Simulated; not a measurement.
# BSiH2F (SMILES B[Si]F): U-r2SCAN0/STO-3G

What is the electronic atomisation energy of BSiH2F at U-r2SCAN0/STO-3G? 

Program for the calculation: unnamed code.

63 further runs of the same task are left out: 3 that didn't finish, 60 set aside as unsound or not needed.

## 1. The molecule

BSiH2F: 5 atoms, total charge 0, spin state triplet. As SMILES, `B[Si]F`. The coordinates come from a GFN2-xTB relaxation.

Bond lengths: B1–Si2 1.877 Å, Si2–F3 1.654 Å, B1–H4 1.171 Å, B1–H5 1.174 Å. Angles: B1–Si2–F3 118.5°, Si2–B1–H4 120.0°, Si2–B1–H5 119.8°, H4–B1–H5 120.2°.

## 2. A single-point energy at U-r2SCAN0/STO-3G

Contents of run.yaml:

```yaml
basis:
  gaussian: {orbitals: STO-3G}
crystal:
  periodic: [false, false, false]
  atoms:
    - symbol: B
      position_ang: [0.234950, 0.685700, -0.124130]
    - symbol: Si
      position_ang: [-0.890020, -0.807470, -0.293660]
    - symbol: F
      position_ang: [-0.519870, -2.176130, 0.558950]
    - symbol: H
      position_ang: [-0.000350, 1.667090, -0.717680]
    - symbol: H
      position_ang: [1.175290, 0.630810, 0.576520]
hamiltonian: {xc: {name: r2SCAN0}}
accuracy: high
magnetization: {spin_polarized: true, initial_magnetization: 2}
```

Run with:

```sh
$ dft run run.yaml --threads 1 --pin off --max-ram 2610MiB --events-out events.jsonl --progress --plain --runs-dir runs
```

Log:

```text
Warning: RAYON_NUM_THREADS=1 ignored (pool sized by the plan → 1); use --threads N
Functional definition: r2SCAN0
  name "r2SCAN0"
  parameter a = 0.25
  parameter k0 = 0.174
  parameter k1 = 0.065
  parameter a1 = 4.9479
  exchange = (1 - a)*r2scan_x(k0 = k0, k1 = k1, a1 = a1) + a*exact_x
  correlation = r2scan_c
380 factors; integrals over basis functions are off by at most 1.0e-8 eV
mean field evaluation 1: about -11158.0257 eV, gradient 1.2e1 eV
mean field evaluation 2: about -11157.2571 eV, gradient 1.7e1 eV
mean field evaluation 4: about -11159.3979 eV, gradient 1.2e0 eV
mean field evaluation 8: about -11159.3830 eV, gradient 1.8e-2 eV
mean field evaluation 16: about -11159.3830 eV, gradient 5.5e-6 eV
mean field -11159.38300087 eV, -410.0997611804 hartree, gradient 7.5e-8 eV, S^2 2.003846; 0 other end points of the search recorded, 0 dependent functions left out
reference -11159.38300145 eV, -410.0997612019 hartree; 16, 14 occupied and 5, 7 virtual orbitals, 380 factors
Total energy: -11159.38300145 eV, -410.0997612019 hartree
```

It took 5.7 s on 1 thread of Arm Neoverse V1, shared host; peak memory 0.24 GiB.

## 3. The B atom, same level

Contents of run.yaml:

```yaml
basis:
  gaussian: {orbitals: STO-3G}
crystal:
  periodic: [false, false, false]
  atoms:
    - {symbol: B, position_ang: [0.000000, 0.000000, 0.000000]}
magnetization: {spin_polarized: true, initial_magnetization: 1}
hamiltonian: {xc: {name: r2SCAN0}}
accuracy: high
```

Run the same way, it converges to -24.25616 Eh (log not shown).

## 4. The F atom, same level

Contents of run.yaml:

```yaml
crystal:
  periodic: [false, false, false]
  atoms:
    - {symbol: F, position_ang: [0.000000, 0.000000, 0.000000]}
basis:
  gaussian:
    orbitals: STO-3G
accuracy: high
magnetization:
  spin_polarized: true
  initial_magnetization: 1
hamiltonian:
  xc: {name: r2SCAN0}
```

Run the same way, it converges to -98.26148 Eh (log not shown).

## 5. The H atom, same level

Contents of job.yaml:

```yaml
crystal:
  periodic: [false, false, false]
  atoms:
    - symbol: H
      position_ang: [0.000000, 0.000000, 0.000000]
basis:
  gaussian:
    orbitals: STO-3G
magnetization:
  spin_polarized: true
  initial_magnetization: 1
hamiltonian:
  xc: {name: r2SCAN0}
accuracy: high
```

Run the same way, it converges to -0.46649 Eh (log not shown).

## 6. The Si atom, same level

Contents of molecule.yaml:

```yaml
crystal:
  periodic: [false, false, false]
  atoms:
    - symbol: Si
      position_ang: [0.000000, 0.000000, 0.000000]
basis:
  gaussian:
    orbitals: STO-3G
hamiltonian:
  xc: {name: r2SCAN0}
accuracy: high
magnetization:
  spin_polarized: true
  initial_magnetization: 2
```

Run the same way, it converges to -285.92557 Eh (log not shown).

## 7. Results

Level: U-r2SCAN0/STO-3G.

```
                     quantity          value
       molecule: total energy  -410.09976 Eh
               molecule: ⟨S²⟩          2.004
         B atom: total energy   -24.25616 Eh
                 B atom: ⟨S²⟩          0.750
         F atom: total energy   -98.26148 Eh
                 F atom: ⟨S²⟩          0.750
         H atom: total energy    -0.46649 Eh
                 H atom: ⟨S²⟩          0.750
        Si atom: total energy  -285.92557 Eh
                Si atom: ⟨S²⟩          2.000
electronic atomisation energy      19.689 eV
```

In words: Taking the molecule apart into free atoms costs 19.69 eV (454 kcal/mol), before zero-point energy and without spin-orbit coupling. In a minimal basis such a difference can be off by several eV, whatever the method.
